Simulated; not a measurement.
# Si5Sn: from a guess to a relaxed structure, part 4 of 4

The task: take a trial cell of Si5Sn to zero force and stress.

DFT PBE, scalar-relativistic, plane waves, PAW.

**7. Changed: xc revpbe, occupations.width 0.025, n_extra_bands 32, ecutwfc left out**

input.yaml reads:

```yaml
crystal:
  lattice:
    - [5.3827413814, 0.0, 0.0]
    - [-2.6913706907, 4.6615907783, 0.0]
    - [0.0, 0.0, 4.1644035195]
  atoms:
    - { symbol: Si, position: [0.5, 0.5, 0.5] }
    - { symbol: Si, position: [0.0, 0.5, 0.5] }
    - { symbol: Si, position: [0.5, 0.0, 0.5] }
    - { symbol: Si, position: [0.6666666667, 0.3333333333, 0.0] }
    - { symbol: Si, position: [0.3333333333, 0.6666666667, 0.0] }
    - { symbol: Sn, position: [0.0, 0.0, 0.0] }
kpoints:
  mp_grid: { grid: [12, 12, 10] }
hamiltonian:
  xc: revpbe
scf:
  occupations: { method: gaussian, width: 0.025 }
  n_extra_bands: 32
output:
  forces: true
  eigenvalues: true
  stress: true
```

Run with:

```
dft run input.yaml --threads 1 --pin off --max-ram 2560MiB --backend cpu --events-out ev --progress --plain --runs-dir out
```

The log of the run, shortened:

```text
Warning: RAYON_NUM_THREADS=1 ignored (pool sized by the plan → 1); use --threads N
scf.n_extra_bands = 32 over 17 filled bands (N_el = 34.0): the run solves 49 bands
[...]
Pseudopotentials: kind: paw
Pseudopotential: Si, paw, valence charge 4, recommended cutoff 420 eV (normal), Si.paw
Pseudopotential: Sn, paw, valence charge 14, recommended cutoff 420 eV (normal), Sn.paw
Functional definition: revPBE
[...]
Crystal: 6 atoms, lattice volume = 104.494 Å³
[...]
  atom   3  Si    -0.00000000    -0.00000000     0.00000000
  atom   4  Si     0.00000000     0.00000000     0.00000000
  atom   5  Si    -0.00000000    -0.00000000    -0.00000000
  atom   6  Sn    -0.00000000     0.00000000     0.00000000
[...]
--- Stress (GPa, compression-positive) ---
        0.757220       0.000000      -0.000000
        0.000000       0.757220      -0.000000
       -0.000000      -0.000000       0.955449
  P = ⅓ Tr σ = 0.8233 GPa (8.233 kbar)
--- Band table (eV; the first three rows and the last of 114) ---
[...]
```

It took 28 s on 1 thread of Intel Xeon Platinum 8259CL at 2.50GHz (Skylake/Cascade Lake), shared host; peak memory 0.71 GiB.

```tsv
run	ending	energy change	pressure (GPa)	gap (eV)	force (eV/Å)	cycles	time
step 6	converged	-	0.0	0.00	0.00	-	2.5 min
variant	converged	not comparable	0.8	0.00	0.00	6	28 s
```

After a change of functional the difference of the totals has no physical meaning; the pressure goes from 0.0 to 0.8 GPa. The smearing changed too.

**8. Results**

This closing draws on all 4 parts.

| quantity | value |
| --- | --- |
| symmetry at the end (tolerance 0.05 Å) | space group P6/mmm (No. 191) |
| conventional cell | a = 5.383 Å, b = 5.383 Å, c = 4.164 Å, α = 90.00°, β = 90.00°, γ = 120.00° |
| volume | 17.42 Å³/atom |
| energy over the elements, grey Sn | +0.52 eV/atom |
| gap on the mesh | none (metal) |

In words: The symmetry goes from space group P-62m (No. 189) to space group P6/mmm (No. 191), at nearly the size of the first guess. The formation energy is positive, so the separate elements lie lower. No finished test with a distortion of lower symmetry is shown, so the end may be a saddle point.
